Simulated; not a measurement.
**C2H8AsGa: single point from an input written key by key**

Wanted for C2H8AsGa: a single point from an input written key by key. SMILES: C=[CH][GaH2-][AsH3+].

Computed with an electronic-structure code through its Python package. Level of theory: PBE0/def2-SVP.

### 1 Starting point

Bond lengths: C1–C2 1.332 Å, C2–Ga3 1.979 Å, Ga3–As4 2.450 Å, C1–H5 1.085 Å, C1–H6 1.085 Å, C2–H7 1.085 Å, Ga3–H8 1.610 Å, Ga3–H9 1.610 Å, As4–H10 1.564 Å, As4–H11 1.564 Å, As4–H12 1.564 Å. Angles (14 of 18 angles, heavy atoms first): C1–C2–Ga3 121.1°, C2–Ga3–As4 109.2°, C1–C2–H7 120.1°, Ga3–C2–H7 118.8°, C2–C1–H5 120.8°, C2–C1–H6 120.1°, C2–Ga3–H8 109.4°, C2–Ga3–H9 109.4°, As4–Ga3–H8 109.5°, As4–Ga3–H9 109.5°, Ga3–As4–H10 108.9°, Ga3–As4–H11 108.9°, Ga3–As4–H12 108.7°, H5–C1–H6 119.2°.

No structure file is read: the coordinates are typed or built in the script.

### 2 The script

Input file run_deck.py:

```python
'''Run C2H8AsGa from an input written out key by key.'''

import logging
import sys

import dft as az
import numpy as np

logging.basicConfig(stream=sys.stdout, format='%(levelname)s:%(name)s:%(message)s')
log = logging.getLogger('c2h8asga')
log.setLevel(logging.INFO)

DECK = '''
crystal:
  periodic: [false, false, false]
  atoms:
    - { symbol: C, position_ang: [-2.3894, 0.8848, 0.2192] }
    - { symbol: C, position_ang: [-1.0633, 0.8134, 0.3216] }
    - { symbol: Ga, position_ang: [-0.0644, -0.7351, -0.3993] }
    - { symbol: As, position_ang: [2.3285, -0.42, 0.0225] }
    - { symbol: H, position_ang: [-2.9524, 0.0924, -0.2636] }
    - { symbol: H, position_ang: [-2.9203, 1.7418, 0.6205] }
    - { symbol: H, position_ang: [-0.5115, 1.6121, 0.8066] }
    - { symbol: H, position_ang: [-0.3217, -0.8473, -1.9848] }
    - { symbol: H, position_ang: [-0.5667, -2.0815, 0.3267] }
    - { symbol: H, position_ang: [2.8461, -1.6012, 0.9068] }
    - { symbol: H, position_ang: [3.0849, -0.3983, -1.3458] }
    - { symbol: H, position_ang: [2.53, 0.9389, 0.7695] }
basis:
  gaussian: { orbitals: def2-SVP }
hamiltonian:
  xc: pbe0
output:
  forces: true
'''

session = az.Session.from_yaml(DECK)
rep = session.plan(threads=1).execute().report

log.info(f'E = {rep["free_energy_ev"]:.6f} eV = {rep["free_energy_ev"] / 27.211386246:.7f} Ha')
print('converged:', rep['converged'], ' doubts:', rep['published_state_doubts'] or 'none')
symbols = ['C', 'C', 'Ga', 'As', 'H', 'H', 'H', 'H', 'H', 'H', 'H', 'H']
state = rep['mean_field']['state']
log.info(f'mean field: {state["energy"]["hartree"]:.7f} Ha, <S^2> = {abs(state["spin_squared"]):.4f}, stability: {state.get("stability", {}).get("kind")}')

forces = np.array(rep['forces_ev_ang'])
print('largest force', round(float(np.linalg.norm(forces, axis=1).max()), 4), 'eV/A, rms', round(float(np.sqrt((forces ** 2).mean())), 4))
charges = rep['charge_distribution']
dipole = np.array(charges['dipole_moment_e_ang']) * 4.803205
log.info('dipole (D): {:.3f} {:.3f} {:.3f}, length {:.3f}'.format(*dipole, np.linalg.norm(dipole)))
log.info('atom  Mulliken   Lowdin')
for symbol, m, l in zip(symbols, charges['mulliken_charges_e'], charges['lowdin_charges_e']):
    log.info(f'{symbol:4s} {m:9.3f} {l:8.3f}')
```

### 3 Running it

Started as:

```bash
python run_deck.py
```

The program printed:

```text
INFO:c2h8asga:E = -115388.547863 eV = -4240.4509208 Ha
converged: True  doubts: none
INFO:c2h8asga:mean field: -4240.4509208 Ha, <S^2> = 0.0000, stability: minimum
largest force 2.1324 eV/A, rms 0.5824
INFO:c2h8asga:dipole (D): 6.258 0.981 1.188, length 6.445
INFO:c2h8asga:atom  Mulliken   Lowdin
INFO:c2h8asga:C       -0.081   -0.002
INFO:c2h8asga:C       -0.207   -0.058
INFO:c2h8asga:Ga       0.116   -0.458
INFO:c2h8asga:As       0.103    0.548
INFO:c2h8asga:H        0.047    0.017
INFO:c2h8asga:H        0.031   -0.003
INFO:c2h8asga:H        0.007    0.000
INFO:c2h8asga:H       -0.123   -0.071
INFO:c2h8asga:H       -0.123   -0.071
INFO:c2h8asga:H        0.079    0.033
INFO:c2h8asga:H        0.079    0.033
INFO:c2h8asga:H        0.072    0.030
```

Wall time 9.5 s (1 thread of Arm Neoverse V1, shared host); peak memory 0.39 GiB.

### 4 Size and end state of the run

From the engine's report, whether the script printed it or not:

```
             item          value
SCF cycles in all             17
         orbitals            132
total energy (eV)  -115388.54786
```

### 5 The command-line twin

The engine's input of that run, saved to a file, gives the whole log.

Input file input.yaml:

```yaml
crystal:
  periodic: [false, false, false]
  atoms:
    - { symbol: C, position_ang: [-2.3894, 0.8848, 0.2192] }
    - { symbol: C, position_ang: [-1.0633, 0.8134, 0.3216] }
    - { symbol: Ga, position_ang: [-0.0644, -0.7351, -0.3993] }
    - { symbol: As, position_ang: [2.3285, -0.42, 0.0225] }
    - { symbol: H, position_ang: [-2.9524, 0.0924, -0.2636] }
    - { symbol: H, position_ang: [-2.9203, 1.7418, 0.6205] }
    - { symbol: H, position_ang: [-0.5115, 1.6121, 0.8066] }
    - { symbol: H, position_ang: [-0.3217, -0.8473, -1.9848] }
    - { symbol: H, position_ang: [-0.5667, -2.0815, 0.3267] }
    - { symbol: H, position_ang: [2.8461, -1.6012, 0.9068] }
    - { symbol: H, position_ang: [3.0849, -0.3983, -1.3458] }
    - { symbol: H, position_ang: [2.53, 0.9389, 0.7695] }
basis:
  gaussian: { orbitals: def2-SVP }
hamiltonian:
  xc: pbe0
output:
  forces: true
```

Started as:

```bash
dft run input.yaml --threads 1 --pin off --max-ram 4096MiB --backend cpu --events-out ev --progress --plain --runs-dir out
```

The program printed, cut to the lines that bear on the results:

```text
Warning: RAYON_NUM_THREADS=1 ignored (pool sized by the plan → 1); use --threads N
[...]
Functional definition: PBE0
[...]
1338 factors; integrals over basis functions are off by at most 1.5e-3 eV
[...]
mean field -115388.54783137 eV, -4240.4509196362 hartree, gradient 6.8e-5 eV, S^2 0.000000; 0 other end points of the search recorded, 0 dependent functions left out
[...]
reference -115388.54786276 eV, -4240.4509207895 hartree; 42, 42 occupied and 90, 90 virtual orbitals, 1338 factors
Total energy: -115388.54786276 eV, -4240.4509207895 hartree
Atom 0 at    -2.389400     0.884800     0.219200 Å, force     0.504213     0.189974     0.154595 eV/Å
Atom 1 at    -1.063300     0.813400     0.321600 Å, force     0.665483    -0.383134    -0.133695 eV/Å
Atom 2 at    -0.064400    -0.735100    -0.399300 Å, force    -1.962876    -0.629508    -0.545766 eV/Å
Atom 3 at     2.328500    -0.420000     0.022500 Å, force    -0.278508    -0.111160    -0.087581 eV/Å
Atom 4 at    -2.952400     0.092400    -0.263600 Å, force    -0.377777    -0.176730    -0.134379 eV/Å
Atom 5 at    -2.920300     1.741800     0.620500 Å, force    -0.479234     0.235012     0.074799 eV/Å
Atom 6 at    -0.511500     1.612100     0.806600 Å, force    -0.054563     0.609054     0.319299 eV/Å
Atom 7 at    -0.321700    -0.847300    -1.984800 Å, force     0.553121     0.019584     0.165679 eV/Å
Atom 8 at    -0.566700    -2.081500     0.326700 Å, force     0.568549     0.097934     0.017381 eV/Å
Atom 9 at     2.846100    -1.601200     0.906800 Å, force     0.270851     1.111186    -0.630239 eV/Å
Atom 10 at     3.084900    -0.398300    -1.345800 Å, force     0.066551     0.079532     1.300617 eV/Å
Atom 11 at     2.530000     0.938900     0.769500 Å, force     0.524190    -1.041745    -0.500709 eV/Å
Dipole moment:     1.302890     0.204324     0.247247 e Å
```

Wall time 9.1 s (1 thread of Arm Neoverse V1, shared host); peak memory 0.32 GiB.

Script and command line differ by 0.000 meV in the energy.

### 6 Outcome

```
     quantity            value
 total energy  -115388.5479 eV
largest force       2.132 eV/Å
dipole moment           6.44 D
```

Forces reach 2.13 eV/Å, so the atoms aren't at rest. The geometry is a force-field or estimated start, not a minimum of this method, and the basis set is short of its limit. The Löwdin charges here are taken after orthogonalising the functions within each atom; they differ from plain Löwdin charges, and their signs can be unphysical.
